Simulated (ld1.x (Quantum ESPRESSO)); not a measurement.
# Cd: generating and testing a PAW potential, part 2 of 2

Aim: build the potential from the settings below, then test how well it stands in for the atom: other configurations, scattering, ghost states and the plane-wave cutoff that it needs.

ld1.x (Quantum ESPRESSO) 7.5; PBE, scalar-relativistic. Step numbers count through all parts.

### 3 Testing the new file in other configurations

Contents of Cd.test.in:

```
 &input
   title='Cd', zed=48., rel=1, dft='PBE', iswitch=2,
   config='[Kr] 4d10 4f-2 5s2 5p0'
 /
 &test
   file_pseudo='Cd.UPF', nconf=8,
   configts(1)='4d10 5s2 5p0',
   configts(2)='4d10 5s1 5p0',
   configts(3)='4d10 5s0 5p0',
   configts(4)='4d9 5s0 5p0',
   configts(5)='4d10 5s0 5p2',
   configts(6)='4d10 5s1.5 5p0',
   configts(7)='4d8 5s0 5p0',
   configts(8)='4d9 5s2 5p1'
 /
```

Started as:

```sh
$ ld1.x < Cd.test.in > Cd.test.out
```

Cd.test.out, the pseudopotential blocks:

```text
     ---------------------- Testing the pseudopotential ----------------------

     Cd
     scalar relativistic calculation

     atomic number is 48.00   valence charge is 12.00
     dft =SLA  PW   PBX  PBC   lsd =0 sic =0 latt =0  beta=0.20 tr2=1.0E-14
     mesh =1239 r(mesh) =  99.86297 xmin = -7.00 dx = 0.01250

     n l     nl             e AE (Ry)        e PS (Ry)    De AE-PS (Ry)
     3 2     4D   1(10.00)       -0.86235       -0.86237        0.00001
     1 0     5S   1( 2.00)       -0.41595       -0.41595        0.00000
     2 1     5P   1( 0.00)       -0.08698       -0.08698       -0.00000

     eps = 1.9E-15  iter =  4

     Etot =  -11189.313619 Ry,   -5594.656809 Ha, -152238.367353 eV
     Etotps =  -381.832820 Ry,    -190.916410 Ha,   -5195.100172 eV

     Ekin =     187.450355 Ry,      93.725177 Ha,    2550.392005 eV
     Encl =    -348.405755 Ry,    -174.202877 Ha,   -4740.301781 eV
     Ehrt =      87.725914 Ry,      43.862957 Ha,    1193.571867 eV
     Ecxc =    -308.603334 Ry,    -154.301667 Ha,   -4198.762263 eV
     (Ecc =     -22.484226 Ry,     -11.242113 Ha,    -305.913485 eV)

     ---------------------- End of pseudopotential test ----------------------

     ---------------------- Testing the pseudopotential ----------------------

     Cd
     scalar relativistic calculation

     atomic number is 48.00   valence charge is 12.00
     dft =SLA  PW   PBX  PBC   lsd =0 sic =0 latt =0  beta=0.20 tr2=1.0E-14
     mesh =1239 r(mesh) =  99.86297 xmin = -7.00 dx = 0.01250

     n l     nl             e AE (Ry)        e PS (Ry)    De AE-PS (Ry)
     3 2     4D   1(10.00)       -1.50745       -1.50739       -0.00007
     1 0     5S   1( 1.00)       -0.95974       -0.95985        0.00012
     2 1     5P   1( 0.00)       -0.54202       -0.54209        0.00007

     eps = 9.2E-16  iter =  9

     Etot =  -11188.632128 Ry,   -5594.316064 Ha, -152229.095197 eV
     Etotps =  -381.151166 Ry,    -190.575583 Ha,   -5185.825793 eV
     dEtot_ae =       0.681491 Ry
     dEtot_ps =       0.681654 Ry,   Delta E=      -0.000163 Ry

     Ekin =     186.960329 Ry,      93.480164 Ha,    2543.724857 eV
     Encl =    -340.247427 Ry,    -170.123714 Ha,   -4629.302079 eV
     Ehrt =      80.328163 Ry,      40.164082 Ha,    1092.920340 eV
     Ecxc =    -308.192230 Ry,    -154.096115 Ha,   -4193.168910 eV
     (Ecc =     -22.484226 Ry,     -11.242113 Ha,    -305.913485 eV)

     ---------------------- End of pseudopotential test ----------------------

     ---------------------- Testing the pseudopotential ----------------------

     Cd
     scalar relativistic calculation

     atomic number is 48.00   valence charge is 12.00
     dft =SLA  PW   PBX  PBC   lsd =0 sic =0 latt =0  beta=0.20 tr2=1.0E-14
     mesh =1239 r(mesh) =  99.86297 xmin = -7.00 dx = 0.01250

     n l     nl             e AE (Ry)        e PS (Ry)    De AE-PS (Ry)
     3 2     4D   1(10.00)       -2.23756       -2.23797        0.00041
     1 0     5S   1( 0.00)       -1.56658       -1.56719        0.00061
     2 1     5P   1( 0.00)       -1.07267       -1.07309        0.00042

     eps = 3.3E-15  iter =  7

     Etot =  -11187.373385 Ry,   -5593.686692 Ha, -152211.969123 eV
     Etotps =  -379.891887 Ry,    -189.945944 Ha,   -5168.692439 eV
     dEtot_ae =       1.940234 Ry
     dEtot_ps =       1.940933 Ry,   Delta E=      -0.000698 Ry

     Ekin =     185.813993 Ry,      92.906996 Ha,    2528.128162 eV
     Encl =    -330.551952 Ry,    -165.275976 Ha,   -4497.388416 eV
     Ehrt =      72.583489 Ry,      36.291744 Ha,     987.548674 eV
     Ecxc =    -307.737417 Ry,    -153.868709 Ha,   -4186.980860 eV
     (Ecc =     -22.484226 Ry,     -11.242113 Ha,    -305.913485 eV)

     ---------------------- End of pseudopotential test ----------------------

     ---------------------- Testing the pseudopotential ----------------------

     Cd
     scalar relativistic calculation

     atomic number is 48.00   valence charge is 12.00
     dft =SLA  PW   PBX  PBC   lsd =0 sic =0 latt =0  beta=0.20 tr2=1.0E-14
     mesh =1239 r(mesh) =  99.86297 xmin = -7.00 dx = 0.01250

     n l     nl             e AE (Ry)        e PS (Ry)    De AE-PS (Ry)
     3 2     4D   1( 9.00)       -3.36791       -3.38636        0.01845  !
     1 0     5S   1( 0.00)       -2.37125       -2.37556        0.00432
     2 1     5P   1( 0.00)       -1.77919       -1.78268        0.00350

     eps = 4.7E-16  iter =  7

     Etot =  -11184.579779 Ry,   -5592.289889 Ha, -152173.960183 eV
     Etotps =  -377.089540 Ry,    -188.544770 Ha,   -5130.564559 eV
     dEtot_ae =       4.733840 Ry
     dEtot_ps =       4.743280 Ry,   Delta E=      -0.009440 Ry

     Ekin =     180.233251 Ry,      90.116626 Ha,    2452.198308 eV
     Encl =    -312.336037 Ry,    -156.168019 Ha,   -4249.548277 eV
     Ehrt =      61.430659 Ry,      30.715330 Ha,     835.806696 eV
     Ecxc =    -306.417413 Ry,    -153.208706 Ha,   -4169.021286 eV
     (Ecc =     -22.484226 Ry,     -11.242113 Ha,    -305.913485 eV)

     ---------------------- End of pseudopotential test ----------------------

     ---------------------- Testing the pseudopotential ----------------------

     Cd
     scalar relativistic calculation

     atomic number is 48.00   valence charge is 12.00
     dft =SLA  PW   PBX  PBC   lsd =0 sic =0 latt =0  beta=0.20 tr2=1.0E-14
     mesh =1239 r(mesh) =  99.86297 xmin = -7.00 dx = 0.01250

     n l     nl             e AE (Ry)        e PS (Ry)    De AE-PS (Ry)
     3 2     4D   1(10.00)       -1.12300       -1.12309        0.00009
     1 0     5S   1( 0.00)       -0.58278       -0.58290        0.00012
     2 1     5P   1( 2.00)       -0.20444       -0.20445        0.00000

     eps = 8.4E-15  iter = 11

     Etot =  -11188.602876 Ry,   -5594.301438 Ha, -152228.697212 eV
     Etotps =  -381.121887 Ry,    -190.560944 Ha,   -5185.427439 eV
     dEtot_ae =       0.710742 Ry
     dEtot_ps =       0.710933 Ry,   Delta E=      -0.000190 Ry

     Ekin =     186.919041 Ry,      93.459520 Ha,    2543.163104 eV
     Encl =    -344.424212 Ry,    -172.212106 Ha,   -4686.130135 eV
     Ehrt =      84.740602 Ry,      42.370301 Ha,    1152.954628 eV
     Ecxc =    -308.357318 Ry,    -154.178659 Ha,   -4195.415037 eV
     (Ecc =     -22.484226 Ry,     -11.242113 Ha,    -305.913485 eV)

     ---------------------- End of pseudopotential test ----------------------

     ---------------------- Testing the pseudopotential ----------------------

     Cd
     scalar relativistic calculation

     atomic number is 48.00   valence charge is 12.00
     dft =SLA  PW   PBX  PBC   lsd =0 sic =0 latt =0  beta=0.20 tr2=1.0E-14
     mesh =1239 r(mesh) =  99.86297 xmin = -7.00 dx = 0.01250

     n l     nl             e AE (Ry)        e PS (Ry)    De AE-PS (Ry)
     3 2     4D   1(10.00)       -1.17254       -1.17247       -0.00007
     1 0     5S   1( 1.50)       -0.67852       -0.67855        0.00003
     2 1     5P   1( 0.00)       -0.30181       -0.30182        0.00001

     eps = 7.8E-16  iter =  9

     Etot =  -11189.040914 Ry,   -5594.520457 Ha, -152234.657016 eV
     Etotps =  -381.560057 Ry,    -190.780028 Ha,   -5191.389039 eV
     dEtot_ae =       0.272705 Ry
     dEtot_ps =       0.272763 Ry,   Delta E=      -0.000058 Ry

     Ekin =     187.277364 Ry,      93.638682 Ha,    2548.038347 eV
     Encl =    -344.531233 Ry,    -172.265617 Ha,   -4687.586231 eV
     Ehrt =      84.098890 Ry,      42.049445 Ha,    1144.223689 eV
     Ecxc =    -308.405078 Ry,    -154.202539 Ha,   -4196.064844 eV
     (Ecc =     -22.484226 Ry,     -11.242113 Ha,    -305.913485 eV)

     ---------------------- End of pseudopotential test ----------------------

     ---------------------- Testing the pseudopotential ----------------------

     Cd
     scalar relativistic calculation

     atomic number is 48.00   valence charge is 12.00
     dft =SLA  PW   PBX  PBC   lsd =0 sic =0 latt =0  beta=0.20 tr2=1.0E-14
     mesh =1239 r(mesh) =  99.86297 xmin = -7.00 dx = 0.01250

     n l     nl             e AE (Ry)        e PS (Ry)    De AE-PS (Ry)
     3 2     4D   1( 8.00)       -4.59522       -4.64508        0.04987  !
     1 0     5S   1( 0.00)       -3.24650       -3.27128        0.02479  !
     2 1     5P   1( 0.00)       -2.56540       -2.57945        0.01405  !

     eps = 2.8E-16  iter =  7

     Etot =  -11180.606266 Ry,   -5590.303133 Ha, -152119.897787 eV
     Etotps =  -373.082424 Ry,    -186.541212 Ha,   -5076.044965 eV
     dEtot_ae =       8.707353 Ry
     dEtot_ps =       8.750396 Ry,   Delta E=      -0.043044 Ry

     Ekin =     172.159664 Ry,      86.079832 Ha,    2342.351553 eV
     Encl =    -290.843808 Ry,    -145.421904 Ha,   -3957.131594 eV
     Ehrt =      50.483392 Ry,      25.241696 Ha,     686.861543 eV
     Ecxc =    -304.881672 Ry,    -152.440836 Ha,   -4148.126467 eV
     (Ecc =     -22.484226 Ry,     -11.242113 Ha,    -305.913485 eV)

     ---------------------- End of pseudopotential test ----------------------

     ---------------------- Testing the pseudopotential ----------------------

     Cd
     scalar relativistic calculation

     atomic number is 48.00   valence charge is 12.00
     dft =SLA  PW   PBX  PBC   lsd =0 sic =0 latt =0  beta=0.20 tr2=1.0E-14
     mesh =1239 r(mesh) =  99.86297 xmin = -7.00 dx = 0.01250

     n l     nl             e AE (Ry)        e PS (Ry)    De AE-PS (Ry)
     3 2     4D   1( 9.00)       -1.26867       -1.27665        0.00798  !
     1 0     5S   1( 2.00)       -0.58792       -0.58842        0.00050
     2 1     5P   1( 1.00)       -0.18563       -0.18555       -0.00008

     eps = 2.8E-15  iter = 13

     Etot =  -11188.384156 Ry,   -5594.192078 Ha, -152225.721371 eV
     Etotps =  -380.899330 Ry,    -190.449665 Ha,   -5182.399390 eV
     dEtot_ae =       0.929463 Ry
     dEtot_ps =       0.933490 Ry,   Delta E=      -0.004028 Ry

     Ekin =     184.686471 Ry,      92.343236 Ha,    2512.787450 eV
     Encl =    -341.007078 Ry,    -170.503539 Ha,   -4639.637653 eV
     Ehrt =      83.278500 Ry,      41.639250 Ha,    1133.061720 eV
     Ecxc =    -307.857223 Ry,    -153.928612 Ha,   -4188.610907 eV
     (Ecc =     -22.484226 Ry,     -11.242113 Ha,    -305.913485 eV)

     ---------------------- End of pseudopotential test ----------------------
```

Energies count from the reference configuration 4d10 5s2 5p0; the error is all-electron less pseudo.

| valence configuration | charge | ΔE all-electron (eV) | error AE − PS (meV) |
| --- | --- | --- | --- |
| 4d10 5s1 5p0 | +1 | 9.272 | -2.2 |
| 4d10 5s0 5p0 | +2 | 26.398 | -9.5 |
| 4d9 5s0 5p0 | +3 | 64.407 | -128 |
| 4d10 5s0 5p2 | 0 | 9.670 | -2.6 |
| 4d10 5s1.5 5p0 | +0.5 | 3.710 | -0.8 |
| 4d8 5s0 5p0 | +4 | 118.470 | -586 |
| 4d9 5s2 5p1 | 0 | 12.646 | -55 |

### 4 Logarithmic derivatives

Taken from the files of the generation run. The phase is arctan(r·u′/u) with u = r·R, unwrapped, with energies in Ry. A pole is an energy at which the radial function vanishes at the test radius. The pseudo phase is shifted by a multiple of π to meet the all-electron one at the reference energy. Levels narrower than the energy grid can be missing from the poles. The last column is the largest difference on the grid between −1 and +1 Ry.

| channel | radius (bohr) | reference (Ry) | poles AE | poles PS | window around the reference with phases within 0.05 rad (Ry) | largest difference near zero (rad) |
| --- | --- | --- | --- | --- | --- | --- |
| s | 2.89 | -0.42 | 0.82 | 0.82 | the whole range | 0.000 |
| p | 2.89 | -0.09 | 1.88 | 1.88 | below 4.2 | 0.000 |
| d | 2.89 | -0.86 | -0.77, 3.86 | -0.77, 3.86 | the whole range | 0.000 |
| f | 2.89 | -0.05 | 3.00 | 3.02 | below 3.9 | 0.000 |

Phases (rad) along the scan:

```
E (Ry)    p AE    p PS    s AE    s PS
 -3.00   1.356   1.355   1.337   1.336
 -2.52   1.333   1.332   1.304   1.304
 -2.04   1.300   1.300   1.255   1.254
 -1.56   1.252   1.251   1.164   1.164
 -1.08   1.169   1.168   0.941   0.941
 -0.60   0.991   0.990   0.014   0.013
 -0.12   0.428   0.428  -1.170  -1.170
  0.36  -0.821  -0.822  -1.458  -1.458
  0.84  -1.306  -1.306  -1.574  -1.574
  1.32  -1.472  -1.472  -1.648  -1.648
  1.80  -1.560  -1.560  -1.713  -1.713
  2.28  -1.621  -1.621  -1.788  -1.787
  2.76  -1.676  -1.676  -1.902  -1.900
  3.24  -1.737  -1.738  -2.143  -2.138
  3.72  -1.821  -1.829  -2.903  -2.878
  4.20  -1.976  -2.028  -3.994  -3.979
  4.68  -2.400  -3.003  -4.362  -4.357
```

### 5 Cutoff and ghost test in a Bessel basis

This step uses the generator's waves and projectors in a separate script. Basis: spherical Bessel functions vanishing at 20 bohr, q² up to the cutoff; potential fixed at the reference.

All-electron valence levels (Ry): 5s -0.4159, 5p -0.0870, 4d -0.8623. The lowest levels of each channel (Ry) by cutoff; the last column sums, over occupied levels, occupation times the distance from the level at 400 Ry. A positive value at high cutoff is not a bound level.

```
cutoff (Ry)     s #1     p #1     d #1    f #1  Σ f·Δε (mRy)
          8  -0.4159  -0.0869   0.0570  0.1127        9195.1
         21  -0.4159  -0.0870  -0.1776  0.1127        6848.8
         40  -0.4159  -0.0870  -0.6926  0.1127        1698.5
         70  -0.4159  -0.0870  -0.8580  0.1127          44.4
         90  -0.4160  -0.0870  -0.8618  0.1127           6.1
        110  -0.4160  -0.0870  -0.8619  0.1127           5.2
        160  -0.4160  -0.0870  -0.8624  0.1127           0.7
        200  -0.4160  -0.0870  -0.8624  0.1127           0.4
        400  -0.4160  -0.0870  -0.8625  0.1127           0.0
```

The sum stays within 10 mRy from 90 Ry and within 1 mRy from 160 Ry. The sum leaves out empty levels, which can need more. Ghost test: no level below the all-electron spectrum of its channel (s, p, d, f tested).

### 6 What came out

What follows sums up all 2 parts.

| quantity | value |
| --- | --- |
| cutoffs for 10 and 1 mRy, occupied levels | 90 Ry and 160 Ry |
| bound ghosts | none found |
| largest test error (AE − PS) | -586 meV, for 4d8 5s0 5p0 |
| largest phase difference near zero energy, channels read | 0.000 rad |
| lowest eigenvalue of the overlap (Bessel basis) | 0.399 (s) |
| density cutoff estimated by the generator | 597 Ry |

What this shows: By total energies transferability is poor: the largest error is 586 meV on 118.5 eV, for 4d8 5s0 5p0. That test lies far up in energy; among those under 40 eV, nearer to bonding, the largest error is 55 meV. By its cutoff, 90 Ry for the looser tolerance, it is hard. The slowest occupied level is 4d: taken alone it needs 90 Ry to come within 1 mRy, against 6 Ry or less for 5s. No bound ghost shows below the valence levels. Near zero energy the phases of the channels with partial waves agree within 0.001 rad.

The run behind this took 2.2 s (wall time) on one thread of Arm Neoverse V1. The machine was shared with other jobs, which can slow a run.
